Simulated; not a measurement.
# CdO: the cost of one run

Program: an electronic-structure code. Level of theory: DFT PBE, scalar-relativistic, plane waves, PAW. These are calculated values, not measurements.

## 1. Starting point

It takes space group I4/mmm (No. 139, tetragonal). Conventional cell: a = 3.807 Å, b = 3.807 Å, c = 7.375 Å, α = 90.00°, β = 90.00°, γ = 90.00°. Around Cd (site symmetry 4/mmm) lie 4 O at 2.69 Å. Around O (site symmetry 4/mmm) lie 4 Cd at 2.69 Å.

As a file:

```
Cd O
1.0
    -1.90342    1.90342    3.68771
     1.90342   -1.90342    3.68771
     1.90342    1.90342   -3.68771
Cd O
1 1
Direct
  0.50000 0.50000 0.00000
  0.00000 0.00000 0.00000
```

A structure generator made this guess: random cell by space group and Wyckoff sites (I4/mmm, No. 139). The dimensions are guesses.

## 2. The guess as it stands, on a coarse mesh

input.yaml reads:

```yaml
crystal:
  lattice:
    - [-1.90342422, 1.90342422, 3.6877064]
    - [1.90342422, -1.90342422, 3.6877064]
    - [1.90342422, 1.90342422, -3.6877064]
  atoms:
    - { symbol: Cd, position: [0.5, 0.5, 0.0] }
    - { symbol: O, position: [0.0, 0.0, 0.0] }
basis:
  ecutwfc: 420
kpoints:
  mp_grid: { grid: [6, 6, 6] }
hamiltonian:
  xc: pbe
scf:
  occupations: { method: gaussian, width: 0.1 }
  lower_state_search: "off"
output:
  forces: true
  stress: true
  eigenvalues: true
```

Command:

```
> dft run input.yaml --threads 1 --pin off --max-ram 2048MiB --backend cpu --events-out ev --progress --plain --runs-dir out
```

What time and memory should one allow on 1 thread of AMD EPYC 7R43 (Zen 3), shared host?

About 1.9 s, with a peak of 0.36 GiB.
